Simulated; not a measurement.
# Ta2Ag: one candidate structure

Where does Ta2Ag go from the start given, cubic Laves (C15) type (Fd-3m, No. 227)?

Computed with an electronic-structure code (DFT PBE, scalar-relativistic, plane waves, PAW, unless a step's input says otherwise).

## (1) The starting structure

It takes space group Fd-3m (No. 227, cubic). The conventional cell has a = 7.530 Å, b = 7.530 Å, c = 7.530 Å, α = 90.00°, β = 90.00°, γ = 90.00°. Around Ta (site symmetry -3m) lie 6 Ta at 2.66 Å. Ag (site symmetry -43m) is surrounded by 12 Ta at 3.12 Å and 4 Ag at 3.26 Å.

As a file:

```
CELL_PARAMETERS angstrom
0.00000 3.76493 3.76493
3.76493 0.00000 3.76493
3.76493 3.76493 0.00000
ATOMIC_POSITIONS crystal
Ta 0.62500 0.62500 0.62500
Ta 0.12500 0.62500 0.62500
Ta 0.62500 0.62500 0.12500
Ta 0.62500 0.12500 0.62500
Ag 0.00000 0.00000 0.00000
Ag 0.25000 0.25000 0.25000
```

## (2) A first look at the start

Contents of input.yaml:

```yaml
crystal:
  lattice:
    - [0.0, 3.7649316264, 3.7649316264]
    - [3.7649316264, 0.0, 3.7649316264]
    - [3.7649316264, 3.7649316264, 0.0]
  atoms:
    - { symbol: Ta, position: [0.625, 0.625, 0.625] }
    - { symbol: Ta, position: [0.125, 0.625, 0.625] }
    - { symbol: Ta, position: [0.625, 0.625, 0.125] }
    - { symbol: Ta, position: [0.625, 0.125, 0.625] }
    - { symbol: Ag, position: [0.0, 0.0, 0.0] }
    - { symbol: Ag, position: [0.25, 0.25, 0.25] }
basis:
  ecutwfc: 420
kpoints:
  mp_grid: { grid: [4, 4, 4] }
hamiltonian:
  xc: pbe
scf:
  occupations: { method: gaussian, width: 0.1 }
  lower_state_search: "off"
output:
  forces: true
  stress: true
  eigenvalues: true
```

Run with:

```sh
$ dft run input.yaml --threads 1 --pin off --max-ram 2560MiB --backend cpu --events-out ev --progress --plain --runs-dir out
```

Standard output (excerpt; [...] marks lines left out):

```text
Warning: RAYON_NUM_THREADS=1 ignored (pool sized by the plan → 1); use --threads N
[...]
Pseudopotentials: kind: paw
Pseudopotential: Ta, paw, valence charge 13, recommended cutoff 420 eV (normal), Ta.paw
Pseudopotential: Ag, paw, valence charge 19, recommended cutoff 420 eV (normal), Ag.paw
Functional definition: PBE
[...]
Crystal: 6 atoms, lattice volume = 106.734 Å³
Basis set: ecut = 420 eV, 2085 PW (Γ), exchange–correlation on 72×72×72 points (8 copies of the dense FFT grid, shifted against one another)
Bands: 54, of which v1, the nominal top of the filled ones, is band 45 counted from 1 (44 counted from 0)
Symmetry: 48 space group operations
Space group: Fd-3m (ITA 227), of the structure as read, at distance tolerance 4.7e-5 Å
[...]
SCF converged after 6 iterations
Free energy (F): -54906.359391 eV
[...]
E sigma→0 (E₀):  -54906.347632 eV
Entropy (-TS):   -0.023518 eV (-3.920 meV/atom)
Fermi energy:    18.463358 eV
[...]
--- Forces (eV/Å), atoms counted from 1 ---
  atom   1  Ta     0.00000000    -0.00000000    -0.00000000
  atom   2  Ta     0.00000000    -0.00000000     0.00000000
  atom   3  Ta     0.00000000    -0.00000000     0.00000000
  atom   4  Ta     0.00000000    -0.00000000    -0.00000000
  atom   5  Ag    -0.00000000    -0.00000000    -0.00000000
  atom   6  Ag     0.00000000     0.00000000     0.00000000
[...]
--- Stress (GPa, compression-positive) ---
       12.677981      -0.000000      -0.000000
       -0.000000      12.677981      -0.000000
        0.000000      -0.000000      12.677981
  P = ⅓ Tr σ = 12.6780 GPa (126.780 kbar)
--- Band table (eV; the first three rows and the last of 8) ---
[...]
```

Wall time 2 s (1 thread of Intel Xeon Platinum 8488C (Sapphire Rapids), shared host); peak memory 0.42 GiB.

Read-out: pressure 12.7 GPa, largest force 0.00 eV/Å, gap on this mesh none (metal). With stress or forces this large, a rough relaxation on a coarse mesh goes ahead of the careful one.

## (3) Rough relaxation on the coarse mesh

input.yaml: that of step 2 with these lines changed.

```diff
@@ -25 +25,6 @@
   eigenvalues: true
+relax:
+  adjacent_minimum: "off"
+  f_tol: 0.04
+  max_steps: 70
+  cell: { stress_tol: 0.4 }
```

Run with:

```sh
$ dft run input.yaml --threads 1 --pin off --max-ram 2560MiB --backend cpu --events-out ev --progress --plain --runs-dir out
```

Standard output:

```text
Warning: RAYON_NUM_THREADS=1 ignored (pool sized by the plan → 1); use --threads N
Engine: dft, x86_64-unknown-linux-gnu
[... 4 set-up lines as earlier in the session ...]
  parameter kappa = 0.804
  parameter beta = 0.06672455060314922
  exchange = pbe_x(kappa = kappa, mu = beta*pi^2/3)
  correlation = pbe_c(beta = beta)
Crystal: 6 atoms, lattice volume = 106.734 Å³
Basis set: ecut = 420 eV, 2085 PW (Γ), exchange–correlation on 72×72×72 points (8 copies of the dense FFT grid, shifted against one another)
Bands: 54, of which v1, the nominal top of the filled ones, is band 45 counted from 1 (44 counted from 0)
[... 2 set-up lines as earlier in the session ...]
k-points: 8 of 64
Non-local potential: Ta, projectors of the file, l = 0: 3, l = 1: 2, l = 2: 2, l = 3: 1
Non-local potential: Ag, projectors of the file, l = 0: 3, l = 1: 2, l = 2: 2, l = 3: 1
PAW form: soft (Blöchl's): semilocal exchange-correlation on the pseudo side does not see the compensation charge
PAW one-centre angular grid: Ta, 590 points (default); XC on 64 Gauss nodes
PAW one-centre angular grid: Ag, 590 points (default); XC on 64 Gauss nodes
Initial density: superposition of atomic densities (neutral atoms: chi_scale 0, normalization atom), corrected by the library's trained network
Initial wavefunctions: pseudopotential atomic-orbital guess
Functional: x = pbe(κ = 0.804, μ = 0.2195149727645171), c = pbe(β = 0.06672455060314922)
SCF iter   1: F=—  HF=-54906.366588 eV  |F-HF|=—  |Δ(HF+E_count)|=         —  Δρ=5.50e-3  dr2=5.33e-2  ethr=1.77e-3  ⟨swp⟩=5.0  Hψ=1383  notcnv=0
preconditioner: auto → Resta (q_TF=auto, 2.652 Å⁻¹)  ε∞=17.3  [insulator: Δε(μ)=0.151 eV  Ē_g=5.764 eV  σ=0.100 eV  W_gap=0.63  n_scr=26 (ndim 8)  ℏωp=23.3 eV  f_vac=0.000  D(μ)=5.02/eV (n_scr^D=58)  ε∞_Penn≈17.3]
SCF iter   2: F=—  HF=-54906.361318 eV  |F-HF|=—  |Δ(HF+E_count)|=   5.27e-3  Δρ=2.52e-3  dr2=1.26e-2  ethr=5.92e-5  ⟨swp⟩=2.0  Hψ=558  notcnv=0
SCF iter   3: F=—  HF=-54906.359431 eV  |F-HF|=—  |Δ(HF+E_count)|=   1.89e-3  Δρ=5.19e-4  dr2=4.33e-4  ethr=1.40e-5  ⟨swp⟩=2.0  Hψ=515  notcnv=0
SCF iter   4: F=—  HF=-54906.359367 eV  |F-HF|=—  |Δ(HF+E_count)|=   6.41e-5  Δρ=1.15e-4  dr2=1.18e-5  ethr=4.81e-7  ⟨swp⟩=2.0  Hψ=569  notcnv=0
SCF iter   5: F=—  HF=-54906.359391 eV  |F-HF|=—  |Δ(HF+E_count)|=   2.41e-5  Δρ=1.69e-5  dr2=2.49e-7  ethr=1.31e-8  ⟨swp⟩=2.1  Hψ=583  notcnv=0
SCF iter   6: F=-54906.359391 eV  HF=-54906.359391 eV  |F-HF|=1.46e-11  |Δ(HF+E_count)|=   2.58e-8  Δρ=2.52e-6  dr2=5.55e-9  ethr=1.11e-10  ⟨swp⟩=8.8  Hψ=1643  notcnv=0
SCF 1 converged in 6 iterations: F = -54906.359391 eV  dr2 = 5.55e-9
relax step   1: F+E_penalty+E_count = -54906.35939075 eV  Δ(F+E_penalty+E_count) = +0.000e0 eV  max|allowed force component| = 1.079e-17 eV/Å  Δτ_max = 0.0000 Å  P = +12.678 GPa  Ω = 106.734 Å³  (6 SCF iters, dr2 threshold 1.00e-7 eV, accepted)
Crystal: 6 atoms, lattice volume = 123.117 Å³
Basis set: ecut = 420 eV, 2421 PW (Γ), exchange–correlation on 72×72×72 points (8 copies of the dense FFT grid, shifted against one another)
Initial density: handed on by an earlier stage of this run
Initial wavefunctions: those handed on with the density
SCF iter   1: F=—  HF=-54907.219519 eV  |F-HF|=—  |Δ(HF+E_count)|=         —  Δρ=3.11e-2  dr2=3.24e0  ethr=3.10e-3  ⟨swp⟩=8.0  Hψ=1756  notcnv=0
preconditioner: auto → Kerker (q_TF=auto, 2.589 Å⁻¹)  [metal: Δε(μ)=0.079 eV  Ē_g=5.726 eV  σ=0.100 eV  W_gap=0.39  n_scr=26 (ndim 8)  ℏωp=21.7 eV  f_vac=0.000  D(μ)=7.94/eV (n_scr^D=64)]
SCF iter   2: F=—  HF=-54906.663637 eV  |F-HF|=—  |Δ(HF+E_count)|=   5.56e-1  Δρ=1.14e-2  dr2=5.48e-1  ethr=3.10e-3  ⟨swp⟩=2.1  Hψ=665  notcnv=0  defer=16
SCF iter   3: F=—  HF=-54906.545534 eV  |F-HF|=—  |Δ(HF+E_count)|=   1.18e-1  Δρ=4.90e-3  dr2=9.62e-2  ethr=6.09e-4  ⟨swp⟩=2.0  Hψ=509  notcnv=0  defer=23
SCF iter   4: F=—  HF=-54906.521151 eV  |F-HF|=—  |Δ(HF+E_count)|=   2.44e-2  Δρ=1.55e-3  dr2=2.78e-3  ethr=1.07e-4  ⟨swp⟩=1.9  Hψ=548  notcnv=0  defer=23
SCF iter   5: F=—  HF=-54906.520525 eV  |F-HF|=—  |Δ(HF+E_count)|=   6.26e-4  Δρ=6.08e-4  dr2=5.51e-4  ethr=3.09e-6  ⟨swp⟩=2.0  Hψ=744  notcnv=0  defer=23
SCF iter   6: F=—  HF=-54906.520440 eV  |F-HF|=—  |Δ(HF+E_count)|=   8.49e-5  Δρ=8.25e-5  dr2=7.61e-6  ethr=6.13e-7  ⟨swp⟩=2.0  Hψ=561  notcnv=0  defer=23
SCF iter   7: F=—  HF=-54906.520441 eV  |F-HF|=—  |Δ(HF+E_count)|=   1.58e-6  Δρ=3.70e-5  dr2=2.17e-6  ethr=6.67e-10  ⟨swp⟩=10.1  Hψ=1764  notcnv=0
SCF iter   8: F=-54906.520441 eV  HF=-54906.520441 eV  |F-HF|=6.55e-9  |Δ(HF+E_count)|=   2.40e-7  Δρ=4.96e-6  dr2=2.94e-8  ethr=6.67e-10  ⟨swp⟩=2.8  Hψ=1445  notcnv=0
SCF 2 converged in 8 iterations: F = -54906.520441 eV  dr2 = 2.94e-8
relax step   2: F+E_penalty+E_count = -54906.52044120 eV  Δ(F+E_penalty+E_count) = -1.611e-1 eV  max|allowed force component| = 4.780e-17 eV/Å  Δτ_max = 0.0000 Å  P = -7.118 GPa  Ω = 123.117 Å³  energy of the carried Pulay correction = -5.883e-3 eV  (8 SCF iters, dr2 threshold 6.00e-7 eV, accepted)
Crystal: 6 atoms, lattice volume = 116.678 Å³
Basis set: ecut = 420 eV, 2277 PW (Γ), exchange–correlation on 72×72×72 points (8 copies of the dense FFT grid, shifted against one another)
iter 1 solved again at ethr=5.29e-4 eV; its pass at ethr=3.10e-3 eV (dr2=4.76e-1 eV) is discarded
SCF iter   1: F=—  HF=-54906.778622 eV  |F-HF|=—  |Δ(HF+E_count)|=         —  Δρ=1.29e-2  dr2=4.76e-1  ethr=5.29e-4  ⟨swp⟩=1.2  Hψ=1823  notcnv=0
preconditioner: auto → Resta (q_TF=auto, 2.613 Å⁻¹)  ε∞=19.5  [insulator: Δε(μ)=0.115 eV  Ē_g=5.184 eV  σ=0.100 eV  W_gap=0.57  n_scr=26 (ndim 8)  ℏωp=22.3 eV  f_vac=0.000  D(μ)=5.73/eV (n_scr^D=58)  ε∞_Penn≈19.5]
SCF iter   2: F=—  HF=-54906.715007 eV  |F-HF|=—  |Δ(HF+E_count)|=   6.36e-2  Δρ=5.26e-3  dr2=1.16e-1  ethr=5.29e-4  ⟨swp⟩=1.5  Hψ=442  notcnv=0
SCF iter   3: F=—  HF=-54906.691301 eV  |F-HF|=—  |Δ(HF+E_count)|=   2.37e-2  Δρ=1.45e-3  dr2=8.22e-3  ethr=1.29e-4  ⟨swp⟩=1.8  Hψ=503  notcnv=0
SCF iter   4: F=—  HF=-54906.689509 eV  |F-HF|=—  |Δ(HF+E_count)|=   1.79e-3  Δρ=4.01e-4  dr2=2.01e-4  ethr=9.13e-6  ⟨swp⟩=2.0  Hψ=550  notcnv=0  defer=1
SCF iter   5: F=—  HF=-54906.689462 eV  |F-HF|=—  |Δ(HF+E_count)|=   4.71e-5  Δρ=6.10e-5  dr2=2.54e-6  ethr=2.24e-7  ⟨swp⟩=2.0  Hψ=573  notcnv=0  defer=1
SCF iter   6: F=-54906.689463 eV  HF=-54906.689463 eV  |F-HF|=1.12e-8  |Δ(HF+E_count)|=   8.56e-7  Δρ=1.15e-5  dr2=1.65e-7  ethr=6.67e-10  ⟨swp⟩=8.6  Hψ=1687  notcnv=0
SCF 3 converged in 6 iterations: F = -54906.689463 eV  dr2 = 1.65e-7
relax step   3: F+E_penalty+E_count = -54906.68946282 eV  Δ(F+E_penalty+E_count) = -1.690e-1 eV  max|allowed force component| = 3.893e-17 eV/Å  Δτ_max = 0.0000 Å  P = -0.920 GPa  Ω = 116.678 Å³  energy of the carried Pulay correction = -3.674e-3 eV  (6 SCF iters, dr2 threshold 6.00e-7 eV, accepted)
Crystal: 6 atoms, lattice volume = 115.780 Å³
Basis set: ecut = 420 eV, 2229 PW (Γ), exchange–correlation on 72×72×72 points (8 copies of the dense FFT grid, shifted against one another)
iter 1 solved again at ethr=1.08e-5 eV; its pass at ethr=3.10e-3 eV (dr2=9.72e-3 eV) is discarded
SCF iter   1: F=—  HF=-54906.694044 eV  |F-HF|=—  |Δ(HF+E_count)|=         —  Δρ=1.84e-3  dr2=9.89e-3  ethr=1.08e-5  ⟨swp⟩=2.0  Hψ=1735  notcnv=0
preconditioner: auto → Resta (q_TF=auto, 2.616 Å⁻¹)  ε∞=18.2  [insulator: Δε(μ)=0.111 eV  Ē_g=5.388 eV  σ=0.100 eV  W_gap=0.56  n_scr=26 (ndim 8)  ℏωp=22.4 eV  f_vac=0.000  D(μ)=5.93/eV (n_scr^D=58)  ε∞_Penn≈18.2]
SCF iter   2: F=—  HF=-54906.692663 eV  |F-HF|=—  |Δ(HF+E_count)|=   1.38e-3  Δρ=7.12e-4  dr2=2.15e-3  ethr=1.08e-5  ⟨swp⟩=1.1  Hψ=434  notcnv=0
SCF iter   3: F=—  HF=-54906.692185 eV  |F-HF|=—  |Δ(HF+E_count)|=   4.78e-4  Δρ=2.31e-4  dr2=2.07e-4  ethr=2.39e-6  ⟨swp⟩=2.0  Hψ=504  notcnv=0
SCF iter   4: F=—  HF=-54906.692149 eV  |F-HF|=—  |Δ(HF+E_count)|=   3.58e-5  Δρ=7.05e-5  dr2=4.80e-6  ethr=2.30e-7  ⟨swp⟩=2.0  Hψ=580  notcnv=0
iter 5 did not close the SCF: its close was put off for the readings that it lacked (scf_convergence_deferred on its scf_iter line)
SCF iter   5: F=-54906.692148 eV  HF=-54906.692148 eV  |F-HF|=1.82e-8  |Δ(HF+E_count)|=   1.02e-6  Δρ=1.15e-5  dr2=1.06e-7  ethr=5.33e-9  ⟨swp⟩=2.0  Hψ=636  notcnv=0
SCF iter   6: F=-54906.692148 eV  HF=-54906.692148 eV  |F-HF|=1.99e-9  |Δ(HF+E_count)|=   9.92e-9  Δρ=1.68e-6  dr2=4.92e-9  ethr=1.18e-10  ⟨swp⟩=2.5  Hψ=1404  notcnv=0
SCF 4 converged in 6 iterations: F = -54906.692148 eV  dr2 = 4.92e-9
relax step   4: F+E_penalty+E_count = -54906.69214847 eV  Δ(F+E_penalty+E_count) = -2.686e-3 eV  max|allowed force component| = 3.662e-17 eV/Å  Δτ_max = 0.0000 Å  P = +0.081 GPa  Ω = 115.780 Å³  energy of the carried Pulay correction = -3.355e-3 eV  (6 SCF iters, dr2 threshold 6.00e-7 eV, accepted)
Basis set: ecut = 420 eV, 2229 PW (Γ), exchange–correlation on 80×80×80 points (8 copies of the dense FFT grid, shifted against one another)
Initial wavefunctions: pseudopotential atomic-orbital guess (no wavefunctions were taken with the density)
iter 1 solved again at ethr=1.90e-7 eV; its pass at ethr=3.10e-3 eV (dr2=1.71e-4 eV) is discarded
SCF iter   1: F=—  HF=-54906.695352 eV  |F-HF|=—  |Δ(HF+E_count)|=         —  Δρ=4.28e-4  dr2=9.46e-6  ethr=1.90e-7  ⟨swp⟩=3.2  Hψ=2383  notcnv=0
preconditioner: auto → Resta (q_TF=auto, 2.616 Å⁻¹)  ε∞=18.0  [insulator: Δε(μ)=0.099 eV  Ē_g=5.418 eV  σ=0.100 eV  W_gap=0.51  n_scr=26 (ndim 8)  ℏωp=22.4 eV  f_vac=0.000  D(μ)=5.93/eV (n_scr^D=58)  ε∞_Penn≈18.0]
SCF iter   2: F=—  HF=-54906.695701 eV  |F-HF|=—  |Δ(HF+E_count)|=   3.49e-4  Δρ=2.17e-4  dr2=2.34e-6  ethr=1.05e-8  ⟨swp⟩=2.2  Hψ=609  notcnv=0
SCF iter   3: F=—  HF=-54906.695826 eV  |F-HF|=—  |Δ(HF+E_count)|=   1.26e-4  Δρ=1.83e-5  dr2=4.16e-8  ethr=2.60e-9  ⟨swp⟩=2.0  Hψ=790  notcnv=0
iter 4 did not close the SCF: its close was put off for the readings that it lacked (scf_convergence_deferred on its scf_iter line)
SCF iter   4: F=-54906.695827 eV  HF=-54906.695827 eV  |F-HF|=5.39e-9  |Δ(HF+E_count)|=   6.54e-7  Δρ=1.92e-6  dr2=9.26e-10  ethr=4.62e-11  ⟨swp⟩=2.0  Hψ=721  notcnv=0
iter 5 did not close the SCF: its close was put off for the readings that it lacked (scf_convergence_deferred on its scf_iter line)
SCF iter   5: F=-54906.695827 eV  HF=-54906.695827 eV  |F-HF|=7.28e-12  |Δ(HF+E_count)|=   5.54e-9  Δρ=1.90e-7  dr2=2.48e-11  ethr=1.03e-12  ⟨swp⟩=3.0  Hψ=800  notcnv=0
SCF iter   6: F=-54906.695827 eV  HF=-54906.695827 eV  |F-HF|=3.64e-11  |Δ(HF+E_count)|=  7.28e-12  Δρ=2.53e-8  dr2=6.92e-13  ethr=1.00e-12  ⟨swp⟩=1.6  Hψ=920  notcnv=0
SCF 5 converged in 6 iterations: F = -54906.695827 eV  dr2 = 6.92e-13
relax step   5: F+E_penalty+E_count = -54906.69582713 eV  Δ(F+E_penalty+E_count) = -3.679e-3 eV  max|allowed force component| = 2.120e-17 eV/Å  Δτ_max = 0.0000 Å  P = +0.095 GPa  Ω = 115.780 Å³  stress off target by 9.48e-2 GPa  SCF on the basis re-selected at this cell (its energy is not comparable with the rows above)  (6 SCF iters)
basis re-selected at this cell: Δ(F+E_penalty+E_count) = -3.679e-3 eV, ΔP = +0.014 GPa vs the last step (what re-selecting the basis moved, of the pressure what is left beyond the Pulay correction that the steps carried, after the strain that the cell walked since its last selection, with what the two solves' SCF thresholds leave and, on support functions, any second-order correction that the steps lacked; it is no measure of the basis error at this ecutwfc). The dense FFT grid was sized anew with the basis: this SCF ran on 40×40×40 points, the steps before it on 36×36×36, so part of this shift can come from that change (see relax.cell in the input reference). This SCF's stress stands 9.48e-2 GPa from its target on what of the cell is left free (relax.cell.stress_tol is 4.00e-1 GPa) and its largest allowed force component is 2.12e-17 eV/Å (relax.f_tol is 4.00e-2 eV/Å): within both
SCF converged after 6 iterations
Free energy (F): -54906.695827 eV
Harris-Foulkes:  -54906.695827 eV  (|F-HF|=3.64e-11)
Internal energy: -54906.666161 eV  (E = F + TS)
E sigma→0 (E₀):  -54906.680994 eV
Entropy (-TS):   -0.029666 eV (-4.944 meV/atom)
Fermi energy:    16.699681 eV
--- Per-component energies (eV) ---
  E_band       = -1030.523602
  E_kinetic    = 2513.125923
  E_local      = -7472.060482  (includes V_loc(G=0)·N_el)
  E_nonlocal   = 220.824457
  E_hartree    = 3129.926460
  E_xc         = -1241.118622
  E_vxc        = -1282.789722  (∫ρ·V_xc dr)
  E_paw        = -41387.739227  (= ΣΔE_a)
  E_vpaw       = -1269.478016  (= ΣTr[D̂ρ^β])
  E_aug_tail   = 0.001277  (compensation charges beyond the density's cutoff)
  E_ewald      = -10669.625947
  E_smearing   = -0.029666  (= −TS)
  E_closure    = -0.000000  (closes the sum)
  Σ components = -54906.695827   (vs F -54906.695827, Δ=0.00e0)
--- Forces (eV/Å), atoms counted from 1 ---
  atom   1  Ta     0.00000000    -0.00000000    -0.00000000
  atom   2  Ta     0.00000000    -0.00000000     0.00000000
  atom   3  Ta     0.00000000    -0.00000000     0.00000000
  atom   4  Ta     0.00000000    -0.00000000    -0.00000000
  atom   5  Ag    -0.00000000    -0.00000000     0.00000000
  atom   6  Ag     0.00000000    -0.00000000     0.00000000
  max |Σ_I F_I| component: 2.08e-17 eV/Å
--- Stress (GPa, compression-positive) ---
        0.094794       0.000000       0.000000
        0.000000       0.094794       0.000000
        0.000000       0.000000       0.094794
  P = ⅓ Tr σ = 0.0948 GPa (0.948 kbar)
--- Band table (eV; the first three rows and the last of 8) ---
  k-point 0: bands = ["-75.4415", "-75.4405", "-50.8502", "-50.6756", "-50.6756", "-50.6756", "-38.8897", "-38.8897", "-38.8897", "-38.8825", "-38.8825", "-38.8825", "-18.4575", "-17.7974", "-17.7974", "-17.7974", "-17.5935", "-17.5935", "-16.9481", "-16.9481", "-16.9481", "-16.5610", "-16.5610", "-16.5610", "8.9737", "11.5905", "11.6608", "11.6608", "11.6608", "11.9221", "11.9221", "12.3895", "12.3895", "12.3895", "12.4639", "12.4639", "13.5986", "13.5986", "13.5986", "14.5253", "14.5253", "14.5253", "15.3407", "15.3407", "18.4461", "19.1364", "19.1364", "19.1364", "20.2119", "20.2119", "20.2119", "20.4041", "20.4041", "20.4041"]
  k-point 1: bands = ["-75.4414", "-75.4406", "-50.8321", "-50.6941", "-50.6756", "-50.6756", "-38.8899", "-38.8899", "-38.8893", "-38.8828", "-38.8822", "-38.8822", "-18.3105", "-17.7374", "-17.7374", "-17.7369", "-17.5424", "-17.5424", "-17.0456", "-17.0456", "-16.9479", "-16.8127", "-16.5887", "-16.5887", "9.6292", "11.6192", "11.6192", "11.7104", "11.8183", "12.0370", "12.0370", "12.2675", "12.2675", "12.3559", "12.4748", "12.4748", "13.6970", "14.1391", "14.1391", "14.1876", "14.8473", "14.8473", "15.6424", "15.6424", "17.4219", "18.0726", "18.0726", "18.3425", "19.4546", "19.4546", "20.0703", "20.3336", "20.4384", "20.4384"]
  k-point 2: bands = ["-75.4412", "-75.4407", "-50.8070", "-50.7196", "-50.6755", "-50.6755", "-38.8902", "-38.8902", "-38.8888", "-38.8833", "-38.8820", "-38.8820", "-18.1607", "-17.6985", "-17.6985", "-17.4789", "-17.3496", "-17.3496", "-17.2705", "-17.2705", "-17.2644", "-16.9478", "-16.6097", "-16.6097", "10.7953", "11.4228", "11.5953", "11.6700", "11.6700", "11.9664", "11.9664", "12.3016", "12.3016", "12.4280", "12.4280", "13.0270", "13.1763", "14.5369", "14.6329", "14.6329", "15.6447", "15.6447", "16.0765", "16.0765", "16.3779", "16.7604", "17.3752", "17.3752", "17.9710", "17.9710", "19.9385", "20.3993", "20.4220", "20.4220"]
  k-point 7: bands = ["-75.4410", "-75.4410", "-50.7635", "-50.7635", "-50.6755", "-50.6755", "-38.8907", "-38.8907", "-38.8861", "-38.8861", "-38.8815", "-38.8815", "-17.8055", "-17.8055", "-17.6037", "-17.6037", "-17.3445", "-17.3445", "-17.3293", "-17.3293", "-17.0773", "-17.0773", "-16.7180", "-16.7180", "11.3676", "11.3676", "11.7715", "11.7715", "12.0064", "12.0064", "12.0396", "12.0396", "12.6359", "12.6359", "13.1843", "13.1843", "13.1964", "13.1964", "15.1517", "15.1517", "15.2714", "15.2714", "15.6707", "15.6707", "16.7985", "16.7985", "16.9334", "16.9334", "18.1949", "18.1949", "18.7162", "18.7162", "19.6292", "19.6292"]
--- Relaxed structure (4 steps of the walk, 4 accepted, 1 SCFs on fresh bases) ---
  F+E_penalty+E_count = -54906.69582713 eV   max|allowed force component| = 2.120e-17 eV/Å   (the final SCF, on the basis selected at the relaxed cell)
  cell:  # Å, volume = 115.7795 Å³
    - [-1.452181029375243e-33, 3.8684229296606993, 3.8684229296606993]
    - [3.8684229296606993, -1.7069496310200225e-33, 3.8684229296606993]
    - [3.8684229296606993, 3.8684229296606993, -7.133520846053825e-34]
  atoms:
    - { symbol: Ta, position: [0.625, 0.625, 0.625] }
    - { symbol: Ta, position: [0.125, 0.625, 0.625] }
    - { symbol: Ta, position: [0.625, 0.625, 0.125] }
    - { symbol: Ta, position: [0.625, 0.125, 0.625] }
    - { symbol: Ag, position: [-5.510537288916849e-34, 1.0586739133064725e-33, 5.890587741355593e-34] }
    - { symbol: Ag, position: [0.25, 0.25, 0.25] }
```

Wall time 12 s (1 thread of Intel Xeon Platinum 8488C (Sapphire Rapids), shared host); peak memory 0.45 GiB.

Relaxation path:

| step | E - E(step 1) (eV/cell) | largest force component (eV/Å) | pressure (GPa) | volume (Å³) |
| --- | --- | --- | --- | --- |
| 1 | 0.0000 | 0.0000 | 12.68 | 106.73 |
| 2 | -0.1611 | 0.0000 | -7.12 | 123.12 |
| 3 | -0.3301 | 0.0000 | -0.92 | 116.68 |
| 4 | -0.3328 | 0.0000 | 0.08 | 115.78 |
| 5 | -0.3364 | 0.0000 | 0.09 | 115.78 |

Step 1 is the start. Step 5 repeats the geometry before it on a plane-wave basis chosen anew for that cell, so its energy need not be comparable with the rows above.

Lengths and angles in the start's conventional setting:

|  | before | after | change |
| --- | --- | --- | --- |
| a (Å) | 7.530 | 7.737 | +2.7 % |
| b (Å) | 7.530 | 7.737 | +2.7 % |
| c (Å) | 7.530 | 7.737 | +2.7 % |
| volume (Å³/atom) | 17.79 | 19.30 | +8.5 % |
| shortest distance (Å) | 2.662 | 2.735 | +2.7 % |
| space group (0.01 Å) | Fd-3m | Fd-3m | same |

Forces and stress were held to the start's 48 operations: a distortion of lower symmetry was not tested.

(Continued in part 2 of 3.)
